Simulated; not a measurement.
# Sc2BSb3: a trial structure relaxed

Aim: relax a trial structure of Sc2BSb3 and see where it ends.

Method: DFT PBE, scalar-relativistic, plane waves, PAW.

**1. Starting point**

The structure is tetragonal, space group I4/mmm (No. 139). Conventional cell: a = 6.479 Å, b = 6.479 Å, c = 4.841 Å, α = 90.00°, β = 90.00°, γ = 90.00°. Sc (site symmetry mmm) has 2 Sb at 1.21 Å as nearest neighbours. B (site symmetry 4/mmm) is surrounded by 2 Sb at 2.42 Å. Sb (site symmetry 4/mmm) has 2 B at 2.42 Å as nearest neighbours. Around Sb (site symmetry -4m2) lie 2 Sc at 1.21 Å.

Structure file:

```xyz
6
Lattice="-3.2396 3.2396 2.4203 3.2396 -3.2396 2.4203 3.2396 3.2396 -2.4203" Properties=species:S:1:pos:R:3 pbc="T T T"
Sc    0.0000    3.2396    0.0000
Sc    3.2396    0.0000    0.0000
B     0.0000    0.0000    2.4203
Sb    0.0000    0.0000    0.0000
Sb    0.0000    3.2396    1.2101
Sb    3.2396    0.0000    1.2101
```

A structure generator made this guess: random cell by space group and Wyckoff sites (I4/mmm, No. 139). The dimensions are guesses.

**2. A first look at the guess**

input.yaml

```yaml
crystal:
  lattice:
    - [-3.23956796, 3.23956796, 2.42029391]
    - [3.23956796, -3.23956796, 2.42029391]
    - [3.23956796, 3.23956796, -2.42029391]
  atoms:
    - { symbol: Sc, position: [0.5, 0.0, 0.5] }
    - { symbol: Sc, position: [0.0, 0.5, 0.5] }
    - { symbol: B, position: [0.5, 0.5, 0.0] }
    - { symbol: Sb, position: [0.0, 0.0, 0.0] }
    - { symbol: Sb, position: [0.75, 0.25, 0.5] }
    - { symbol: Sb, position: [0.25, 0.75, 0.5] }
basis:
  ecutwfc: 420
kpoints:
  mp_grid: { grid: [4, 4, 4] }
hamiltonian:
  xc: pbe
scf:
  occupations: { method: gaussian, width: 0.1 }
  lower_state_search: "off"
output:
  forces: true
  stress: true
  eigenvalues: true
```

Command:

```bash
dft run input.yaml --threads 1 --pin off --max-ram 2560MiB --backend cpu --events-out ev --progress --plain --runs-dir out
```

What it wrote (excerpt; [...] marks lines left out):

```text
Warning: RAYON_NUM_THREADS=1 ignored (pool sized by the plan → 1); use --threads N
[...]
Pseudopotentials: kind: paw
Pseudopotential: Sc, paw, valence charge 11, recommended cutoff 420 eV (normal), Sc.paw
Pseudopotential: B, paw, valence charge 3, recommended cutoff 420 eV (normal), B.paw
Pseudopotential: Sb, paw, valence charge 15, recommended cutoff 420 eV (normal), Sb.paw
Functional definition: PBE
[...]
Crystal: 6 atoms, lattice volume = 101.602 Å³
Basis set: ecut = 420 eV, 2017 PW (Γ), exchange–correlation on 72×72×72 points (8 copies of the dense FFT grid, shifted against one another)
Bands: 42, of which v1, the nominal top of the filled ones, is band 35 counted from 1 (34 counted from 0)
Symmetry: 16 space group operations
Space group: I4/mmm (ITA 139), of the structure as read, at distance tolerance 4.7e-5 Å
k-points: 13 of 64
[...]
SCF iter   1: F=—  HF=-63517.901541 eV  |F-HF|=—  |Δ(HF+E_count)|=         —  Δρ=8.67e0  dr2=4.65e4  ethr=1.77e-3  ⟨swp⟩=93.0  Hψ=24608  notcnv=5  defer=86
[...]
SCF iter  18: F=-23542.182031 eV  HF=-23542.182031 eV  |F-HF|=7.35e-8  |Δ(HF+E_count)|=   8.33e-8  Δρ=5.89e-6  dr2=8.05e-8  ethr=1.43e-10  ⟨swp⟩=20.2  Hψ=4254  notcnv=0
[...]
SCF converged after 18 iterations
Free energy (F): -23542.182031 eV
[...]
E sigma→0 (E₀):  -23542.168608 eV
Entropy (-TS):   -0.026847 eV (-4.475 meV/atom)
Fermi energy:    13.525783 eV
[...]
--- Forces (eV/Å), atoms counted from 1 ---
  atom   1  Sc     0.00000000    -0.00000000     0.00000000
  atom   2  Sc     0.00000000    -0.00000000     0.00000000
  atom   3  B      0.00000000     0.00000000     0.00000000
  atom   4  Sb     0.00000000     0.00000000     0.00000000
  atom   5  Sb     0.00000000     0.00000000     0.00000000
  atom   6  Sb     0.00000000     0.00000000    -0.00000000
[...]
--- Stress (GPa, compression-positive) ---
      -10.611043       0.000000       0.000000
        0.000000     -10.611043      -0.000000
        0.000000      -0.000000    2596.635054
  P = ⅓ Tr σ = 858.4710 GPa (8584.710 kbar)
--- Band table (eV; the first three rows and the last of 13) ---
[...]
```

It took 11 s on 1 thread of Intel Xeon 6975P-C (Granite Rapids), shared host; peak memory 0.45 GiB.

The probe gives pressure 858.5 GPa, largest force 0.00 eV/Å, gap on this mesh none (metal). A guess like this is first relaxed loosely on the coarse mesh.

**3. Rough relaxation on the coarse mesh**

Edit input.yaml of step 2 so:

```diff
@@ -25 +25,6 @@
   eigenvalues: true
+relax:
+  adjacent_minimum: "off"
+  f_tol: 0.04
+  max_steps: 70
+  cell: { stress_tol: 0.4 }
```

Command:

```bash
dft run input.yaml --threads 1 --pin off --max-ram 2560MiB --backend cpu --events-out ev --progress --plain --runs-dir out
```

What it wrote:

```text
Warning: RAYON_NUM_THREADS=1 ignored (pool sized by the plan → 1); use --threads N
Engine: dft, x86_64-unknown-linux-gnu
Pseudopotentials: kind: paw
Pseudopotential: Sc, paw, valence charge 11, recommended cutoff 420 eV (normal), Sc.paw
Pseudopotential: B, paw, valence charge 3, recommended cutoff 420 eV (normal), B.paw
Pseudopotential: Sb, paw, valence charge 15, recommended cutoff 420 eV (normal), Sb.paw
Functional definition: PBE
  parameter kappa = 0.804
  parameter beta = 0.06672455060314922
  exchange = pbe_x(kappa = kappa, mu = beta*pi^2/3)
  correlation = pbe_c(beta = beta)
Crystal: 6 atoms, lattice volume = 101.602 Å³
Basis set: ecut = 420 eV, 2017 PW (Γ), exchange–correlation on 72×72×72 points (8 copies of the dense FFT grid, shifted against one another)
Bands: 42, of which v1, the nominal top of the filled ones, is band 35 counted from 1 (34 counted from 0)
Symmetry: 16 space group operations
Space group: I4/mmm (ITA 139), of the structure as read, at distance tolerance 4.7e-5 Å
k-points: 13 of 64
Non-local potential: Sc, projectors of the file, l = 0: 3, l = 1: 2, l = 2: 3, l = 3: 1
Non-local potential: B, projectors of the file, l = 0: 2, l = 1: 2, l = 2: 1
Non-local potential: Sb, projectors of the file, l = 0: 2, l = 1: 2, l = 2: 2, l = 3: 2
PAW form: soft (Blöchl's): semilocal exchange-correlation on the pseudo side does not see the compensation charge
PAW one-centre angular grid: Sc, 590 points (default); XC on 64 Gauss nodes
PAW one-centre angular grid: B, 110 points (default); XC on 64 Gauss nodes
PAW one-centre angular grid: Sb, 590 points (default); XC on 64 Gauss nodes
Initial density: superposition of atomic densities (neutral atoms: chi_scale 0, normalization atom), corrected by the library's trained network
Initial wavefunctions: pseudopotential atomic-orbital guess
Functional: x = pbe(κ = 0.804, μ = 0.2195149727645171), c = pbe(β = 0.06672455060314922)
SCF iter   1: F=—  HF=-63517.892061 eV  |F-HF|=—  |Δ(HF+E_count)|=         —  Δρ=8.67e0  dr2=4.65e4  ethr=1.77e-3  ⟨swp⟩=92.7  Hψ=24310  notcnv=3  defer=61
preconditioner: auto → LDOS  [metal: Δε(μ)=0.009 eV  Ē_g=18.678 eV  σ=0.100 eV  W_gap=0.05  n_scr=32 (ndim 8)  ℏωp=17.5 eV  f_vac=0.497  D(μ)=11.64/eV (n_scr^D=166)  β→1.0]
SCF iter   2: F=—  HF=-29071.201729 eV  |F-HF|=—  |Δ(HF+E_count)|=    3.44e4  Δρ=3.68e0  dr2=1.98e4  ethr=1.77e-3  ⟨swp⟩=22.8  Hψ=16011  notcnv=0  defer=15
preconditioner: auto → Resta (q_TF=auto, 2.564 Å⁻¹)  ε∞=1.5  [insulator: Δε(μ)=6.578 eV  Ē_g=30.757 eV  σ=0.100 eV  W_gap=1.00  n_scr=32 (ndim 8)  ℏωp=22.1 eV  f_vac=0.397  D(μ)=0.00/eV (n_scr^D=0)  ε∞_Penn≈1.5  vacuum switching on, ρ_ref=6.9e-2 e/Å³  β→0.5]
SCF iter   3: F=—  HF=-27632.811032 eV  |F-HF|=—  |Δ(HF+E_count)|=    1.44e3  Δρ=2.01e0  dr2=7.81e3  ethr=1.77e-3  ⟨swp⟩=21.2  Hψ=11360  notcnv=0  defer=39
SCF iter   4: F=—  HF=-24885.342237 eV  |F-HF|=—  |Δ(HF+E_count)|=    2.75e3  Δρ=1.30e0  dr2=3.38e3  ethr=1.77e-3  ⟨swp⟩=18.0  Hψ=6470  notcnv=0  defer=21
SCF iter   5: F=—  HF=-23560.842608 eV  |F-HF|=—  |Δ(HF+E_count)|=    1.32e3  Δρ=2.63e-1  dr2=1.05e2  ethr=1.77e-3  ⟨swp⟩=18.1  Hψ=6771  notcnv=0  defer=31
SCF iter   6: F=—  HF=-23603.083137 eV  |F-HF|=—  |Δ(HF+E_count)|=    4.22e1  Δρ=4.03e-1  dr2=3.62e2  ethr=1.77e-3  ⟨swp⟩=12.8  Hψ=3694  notcnv=0  defer=19
SCF iter   7: F=—  HF=-23581.784928 eV  |F-HF|=—  |Δ(HF+E_count)|=    2.13e1  Δρ=3.18e-1  dr2=2.60e2  ethr=1.77e-3  ⟨swp⟩=15.1  Hψ=4091  notcnv=0  defer=47
SCF iter   8: F=—  HF=-23556.024689 eV  |F-HF|=—  |Δ(HF+E_count)|=    2.58e1  Δρ=1.98e-1  dr2=1.11e2  ethr=1.77e-3  ⟨swp⟩=11.6  Hψ=2347  notcnv=0  defer=30
SCF iter   9: F=—  HF=-23542.382405 eV  |F-HF|=—  |Δ(HF+E_count)|=    1.36e1  Δρ=3.46e-2  dr2=9.65e-1  ethr=1.77e-3  ⟨swp⟩=10.3  Hψ=2173  notcnv=1  defer=20
SCF iter  10: F=—  HF=-23542.379306 eV  |F-HF|=—  |Δ(HF+E_count)|=   3.10e-3  Δρ=2.67e-2  dr2=1.00e0  ethr=1.38e-3  ⟨swp⟩=5.8  Hψ=1508  notcnv=0  defer=23
SCF iter  11: F=—  HF=-23542.208980 eV  |F-HF|=—  |Δ(HF+E_count)|=   1.70e-1  Δρ=8.22e-3  dr2=1.53e-1  ethr=1.38e-3  ⟨swp⟩=4.9  Hψ=967  notcnv=0  defer=20
SCF iter  12: F=—  HF=-23542.184307 eV  |F-HF|=—  |Δ(HF+E_count)|=   2.47e-2  Δρ=2.34e-3  dr2=4.21e-3  ethr=2.19e-4  ⟨swp⟩=3.0  Hψ=813  notcnv=0  defer=20
SCF iter  13: F=—  HF=-23542.183334 eV  |F-HF|=—  |Δ(HF+E_count)|=   9.73e-4  Δρ=2.00e-3  dr2=1.09e-2  ethr=6.02e-6  ⟨swp⟩=3.8  Hψ=1214  notcnv=0  defer=18
SCF iter  14: F=—  HF=-23542.182100 eV  |F-HF|=—  |Δ(HF+E_count)|=   1.23e-3  Δρ=5.78e-4  dr2=5.96e-4  ethr=6.02e-6  ⟨swp⟩=2.8  Hψ=753  notcnv=0  defer=18
SCF iter  15: F=—  HF=-23542.182027 eV  |F-HF|=—  |Δ(HF+E_count)|=   7.27e-5  Δρ=9.66e-5  dr2=1.90e-5  ethr=8.52e-7  ⟨swp⟩=2.8  Hψ=757  notcnv=0  defer=18
SCF iter  16: F=—  HF=-23542.182031 eV  |F-HF|=—  |Δ(HF+E_count)|=   4.65e-6  Δρ=1.36e-5  dr2=3.57e-7  ethr=2.71e-8  ⟨swp⟩=3.4  Hψ=866  notcnv=0  defer=18
SCF iter  17: F=-23542.182031 eV  HF=-23542.182031 eV  |F-HF|=9.46e-9  |Δ(HF+E_count)|=   2.97e-8  Δρ=3.01e-6  dr2=1.20e-8  ethr=1.43e-10  ⟨swp⟩=22.1  Hψ=4497  notcnv=0
SCF 1 converged in 17 iterations: F = -23542.182031 eV  dr2 = 1.20e-8
relax step   1: F+E_penalty+E_count = -23542.18203145 eV  Δ(F+E_penalty+E_count) = +0.000e0 eV  max|allowed force component| = 6.939e-18 eV/Å  Δτ_max = 0.0000 Å  P = +858.473 GPa  Ω = 101.602 Å³  (17 SCF iters, dr2 threshold 1.00e-7 eV, accepted)
[... from here on, the SCF cycles and remarks between the steps are left out, and one step in 2 is shown ...]
relax step   2: F+E_penalty+E_count = -23613.16255142 eV  Δ(F+E_penalty+E_count) = -7.098e1 eV  max|allowed force component| = 4.048e-18 eV/Å  Δτ_max = 0.0000 Å  P = +668.327 GPa  Ω = 106.510 Å³  energy of the carried Pulay correction = -9.389e-2 eV  (9 SCF iters, dr2 threshold 6.00e-7 eV, accepted)
relax step   4: F+E_penalty+E_count = -23711.85150242 eV  Δ(F+E_penalty+E_count) = -4.320e1 eV  max|allowed force component| = 7.373e-18 eV/Å  Δτ_max = 0.0000 Å  P = +402.583 GPa  Ω = 116.104 Å³  energy of the carried Pulay correction = -2.725e-1 eV  (9 SCF iters, dr2 threshold 6.00e-7 eV, accepted)
relax step   6: F+E_penalty+E_count = -23772.64009754 eV  Δ(F+E_penalty+E_count) = -2.615e1 eV  max|allowed force component| = 3.469e-18 eV/Å  Δτ_max = 0.0000 Å  P = +244.059 GPa  Ω = 124.403 Å³  energy of the carried Pulay correction = -4.310e-1 eV  (8 SCF iters, dr2 threshold 6.00e-7 eV, accepted)
relax step   8: F+E_penalty+E_count = -23808.76712240 eV  Δ(F+E_penalty+E_count) = -1.540e1 eV  max|allowed force component| = 2.891e-18 eV/Å  Δτ_max = 0.0000 Å  P = +142.006 GPa  Ω = 131.730 Å³  energy of the carried Pulay correction = -5.764e-1 eV  (8 SCF iters, dr2 threshold 6.00e-7 eV, accepted)
relax step  10: F+E_penalty+E_count = -23830.59286053 eV  Δ(F+E_penalty+E_count) = -9.661e0 eV  max|allowed force component| = 1.388e-17 eV/Å  Δτ_max = 0.0000 Å  P = +85.602 GPa  Ω = 130.095 Å³  energy of the carried Pulay correction = -6.328e-1 eV  (7 SCF iters, dr2 threshold 6.00e-7 eV, accepted)
relax step  12: F+E_penalty+E_count = -23841.88311163 eV  Δ(F+E_penalty+E_count) = -4.728e0 eV  max|allowed force component| = 5.204e-18 eV/Å  Δτ_max = 0.0000 Å  P = +36.777 GPa  Ω = 135.040 Å³  energy of the carried Pulay correction = -7.565e-1 eV  (7 SCF iters, dr2 threshold 6.00e-7 eV, accepted)
relax step  14: F+E_penalty+E_count = -23847.17474616 eV  Δ(F+E_penalty+E_count) = -2.248e0 eV  max|allowed force component| = 2.602e-18 eV/Å  Δτ_max = 0.0000 Å  P = +0.744 GPa  Ω = 124.481 Å³  energy of the carried Pulay correction = -7.217e-1 eV  (7 SCF iters, dr2 threshold 6.00e-7 eV, accepted)
relax step  16: F+E_penalty+E_count = -23847.83456761 eV  Δ(F+E_penalty+E_count) = +8.948e-3 eV  max|allowed force component| = 1.735e-18 eV/Å  Δτ_max = 0.0000 Å  P = -0.009 GPa  Ω = 113.459 Å³  energy of the carried Pulay correction = -6.099e-1 eV  (6 SCF iters, dr2 threshold 6.00e-7 eV, accepted)
relax step  18: F+E_penalty+E_count = -23860.73348836 eV  Δ(F+E_penalty+E_count) = -1.290e1 eV  max|allowed force component| = 1.879e-18 eV/Å  Δτ_max = 0.0000 Å  P = +65.492 GPa  Ω = 113.242 Å³  stress off target by 1.86e2 GPa  SCF on the basis re-selected at this cell (its energy is not comparable with the rows above)  (8 SCF iters)
relax step  20: F+E_penalty+E_count = -23867.32487287 eV  Δ(F+E_penalty+E_count) = -2.998e0 eV  max|allowed force component| = 5.204e-18 eV/Å  Δτ_max = 0.0000 Å  P = +44.677 GPa  Ω = 121.564 Å³  energy of the carried Pulay correction = -5.738e-3 eV  (7 SCF iters, dr2 threshold 6.00e-7 eV, accepted)
relax step  22: F+E_penalty+E_count = -23871.78834439 eV  Δ(F+E_penalty+E_count) = -2.046e0 eV  max|allowed force component| = 1.156e-18 eV/Å  Δτ_max = 0.0000 Å  P = +26.114 GPa  Ω = 135.455 Å³  energy of the carried Pulay correction = -1.747e-2 eV  (8 SCF iters, dr2 threshold 6.00e-7 eV, accepted)
relax step  24: F+E_penalty+E_count = -23874.66345306 eV  Δ(F+E_penalty+E_count) = -1.304e0 eV  max|allowed force component| = 1.301e-18 eV/Å  Δτ_max = 0.0000 Å  P = +16.762 GPa  Ω = 142.433 Å³  energy of the carried Pulay correction = -2.488e-2 eV  (7 SCF iters, dr2 threshold 6.00e-7 eV, accepted)
relax step  26: F+E_penalty+E_count = -23876.48359788 eV  Δ(F+E_penalty+E_count) = -7.789e-1 eV  max|allowed force component| = 3.469e-18 eV/Å  Δτ_max = 0.0000 Å  P = +9.822 GPa  Ω = 147.518 Å³  energy of the carried Pulay correction = -3.071e-2 eV  (7 SCF iters, dr2 threshold 6.00e-7 eV, accepted)
relax step  28: F+E_penalty+E_count = -23877.38864934 eV  Δ(F+E_penalty+E_count) = -3.379e-1 eV  max|allowed force component| = 7.951e-19 eV/Å  Δτ_max = 0.0000 Å  P = +3.228 GPa  Ω = 151.913 Å³  energy of the carried Pulay correction = -3.561e-2 eV  (7 SCF iters, dr2 threshold 6.00e-7 eV, accepted)
relax step  30: F+E_penalty+E_count = -23877.51338388 eV  Δ(F+E_penalty+E_count) = -7.122e-4 eV  max|allowed force component| = 1.301e-18 eV/Å  Δτ_max = 0.0000 Å  P = -0.016 GPa  Ω = 153.694 Å³  energy of the carried Pulay correction = -3.762e-2 eV  (5 SCF iters, dr2 threshold 6.00e-7 eV, accepted)
relax step  32: F+E_penalty+E_count = -23878.47128253 eV  Δ(F+E_penalty+E_count) = -2.396e-1 eV  max|allowed force component| = 3.469e-18 eV/Å  Δτ_max = 0.0000 Å  P = +3.197 GPa  Ω = 157.794 Å³  energy of the carried Pulay correction = -9.815e-4 eV  (8 SCF iters, dr2 threshold 6.00e-7 eV, accepted)
relax step  34: F+E_penalty+E_count = -23878.67768229 eV  Δ(F+E_penalty+E_count) = -6.561e-2 eV  max|allowed force component| = 7.228e-19 eV/Å  Δτ_max = 0.0000 Å  P = +0.640 GPa  Ω = 163.965 Å³  energy of the carried Pulay correction = -2.611e-3 eV  (7 SCF iters, dr2 threshold 6.00e-7 eV, accepted)
relax step  36: F+E_penalty+E_count = -23878.69010510 eV  Δ(F+E_penalty+E_count) = -2.772e-3 eV  max|allowed force component| = 3.469e-18 eV/Å  Δτ_max = 0.0000 Å  P = +0.069 GPa  Ω = 165.707 Å³  stress off target by 2.44e-1 GPa  SCF on the basis re-selected at this cell (its energy is not comparable with the rows above)  (5 SCF iters)
[... 1 line left out ...]
SCF converged after 5 iterations
Free energy (F): -23878.690105 eV
Harris-Foulkes:  -23878.690105 eV  (|F-HF|=2.33e-10)
Internal energy: -23878.656567 eV  (E = F + TS)
E sigma→0 (E₀):  -23878.673336 eV
Entropy (-TS):   -0.033539 eV (-5.590 meV/atom)
Fermi energy:    7.588955 eV
--- Per-component energies (eV) ---
  E_band       = -942.806342
  E_kinetic    = 1181.296553
  E_local      = -7292.320371  (includes V_loc(G=0)·N_el)
  E_nonlocal   = 1265.618145
  E_hartree    = 3100.101469
  E_xc         = -651.879635
  E_vxc        = -579.551956  (∫ρ·V_xc dr)
  E_paw        = -15715.364870  (= ΣΔE_a)
  E_vpaw       = -1718.051678  (= ΣTr[D̂ρ^β])
  E_aug_tail   = 0.000015  (compensation charges beyond the density's cutoff)
  E_ewald      = -5766.107871
  E_smearing   = -0.033539  (= −TS)
  E_closure    = 0.000000  (closes the sum)
  Σ components = -23878.690105   (vs F -23878.690105, Δ=0.00e0)
--- Forces (eV/Å), atoms counted from 1 ---
  atom   1  Sc     0.00000000     0.00000000     0.00000000
  atom   2  Sc     0.00000000    -0.00000000     0.00000000
  atom   3  B     -0.00000000     0.00000000     0.00000000
  atom   4  Sb     0.00000000    -0.00000000    -0.00000000
  atom   5  Sb     0.00000000     0.00000000     0.00000000
  atom   6  Sb    -0.00000000    -0.00000000    -0.00000000
  max |Σ_I F_I| component: 8.67e-19 eV/Å
--- Stress (GPa, compression-positive) ---
       -0.017774      -0.000000      -0.000000
       -0.000000      -0.017774      -0.000000
       -0.000000       0.000000       0.243570
  P = ⅓ Tr σ = 0.0693 GPa (0.693 kbar)
--- Band table (eV; the first three rows and the last of 13) ---
[... 4 lines left out ...]
--- Relaxed structure (33 steps of the walk, 33 accepted, 3 SCFs on fresh bases) ---
  F+E_penalty+E_count = -23878.69010510 eV   max|allowed force component| = 3.469e-18 eV/Å   (the final SCF, on the basis selected at the relaxed cell)
  cell:  # Å, volume = 165.7075 Å³
    - [-2.6808696877431792, 2.6808696877431792, 5.7640896535938895]
    - [2.6808696877431792, -2.6808696877431792, 5.7640896535938895]
    - [2.6808696877431792, 2.6808696877431792, -5.7640896535938895]
  atoms:
    - { symbol: Sc, position: [0.5, -2.4937641029201683e-34, 0.5] }
    - { symbol: Sc, position: [-4.382580058826481e-35, 0.5, 0.5] }
    - { symbol: B, position: [0.5000000000000001, 0.5000000000000001, 4.833488210628145e-35] }
    - { symbol: Sb, position: [5.270709892148511e-34, 1.3371843719440675e-34, 3.2229203161085024e-34] }
    - { symbol: Sb, position: [0.75, 0.2500000000000001, 0.5] }
    - { symbol: Sb, position: [0.2500000000000001, 0.75, 0.5] }
```

Wall time 1.8 min (1 thread of Intel Xeon 6975P-C (Granite Rapids), shared host); peak memory 0.54 GiB.

Step by step:

```
step  energy from step 1 (eV/cell)  largest force component (eV/Å)  pressure (GPa)  volume (Å³)
   1                        0.0000                          0.0000          858.47       101.60
   2                      -70.9805                          0.0000          668.33       106.51
   3                     -126.4667                          0.0000          516.18       111.34
   4                     -169.6695                          0.0000          402.58       116.10
   5                     -204.3111                          0.0000          315.99       119.80
   6                     -230.4581                          0.0000          244.06       124.40
   7                     -251.1864                          0.0000          187.94       127.40
   8                     -266.5851                          0.0000          142.01       131.73
   9                     -278.7503                          0.0000          110.10       133.93
  10                     -288.4108                          0.0000           85.60       130.09
  11                     -294.9733                          0.0000           60.58       132.88
  12                     -299.7011                          0.0000           36.78       135.04
  13                     -302.7445                          0.0000           15.55       134.65
  14                     -304.9927                          0.0000            0.74       124.48
  15                     -305.6615                          0.0000            0.35       112.45
  16                     -305.6525                          0.0000           -0.01       113.46
  17                     -305.6550                          0.0000           -0.06       113.24
  18                     -318.5515                          0.0000           65.49       113.24
  19                     -322.1448                          0.0000           54.51       116.77
  20                     -325.1428                          0.0000           44.68       121.56
  21                     -327.5603                          0.0000           36.34       126.23
  22                     -329.6063                          0.0000           26.11       135.45
  23                     -331.1774                          0.0000           21.04       139.15
  24                     -332.4814                          0.0000           16.76       142.43
  25                     -333.5227                          0.0000           13.23       144.73
  26                     -334.3016                          0.0000            9.82       147.52
  27                     -334.8687                          0.0000            6.42       149.89
  28                     -335.2066                          0.0000            3.23       151.91
  29                     -335.3306                          0.0000            0.40       153.27
  30                     -335.3314                          0.0000           -0.02       153.69
  31                     -336.0496                          0.0000            5.28       153.69
  32                     -336.2893                          0.0000            3.20       157.79
  33                     -336.4300                          0.0000            1.57       161.55
  34                     -336.4957                          0.0000            0.64       163.96
  35                     -336.5053                          0.0000            0.08       165.71
  36                     -336.5081                          0.0000            0.07       165.71
```

Step 1 is the start. Steps 18, 31, 36 each repeat the geometry before them on a plane-wave basis chosen anew, so the energy can jump there without any move. The walk judges its steps with a correction for the finite basis (Pulay term) that this column leaves out, so accepted steps can climb here and lower ones be refused.

Lengths and angles in the start's conventional setting:

|  | before | after | change |
| --- | --- | --- | --- |
| a (Å) | 6.479 | 5.362 | -17.2 % |
| b (Å) | 6.479 | 5.362 | -17.2 % |
| c (Å) | 4.841 | 11.528 | +138.2 % |
| volume (Å³/atom) | 16.93 | 27.62 | +63.1 % |
| shortest distance (Å) | 1.210 | 2.681 | +121.5 % |
| space group (0.01 Å) | I4/mmm | I4/mmm | same |

The run keeps the 16 symmetry operations of the start, so it could not have lowered the symmetry.

(Continued in part 2 of 2.)
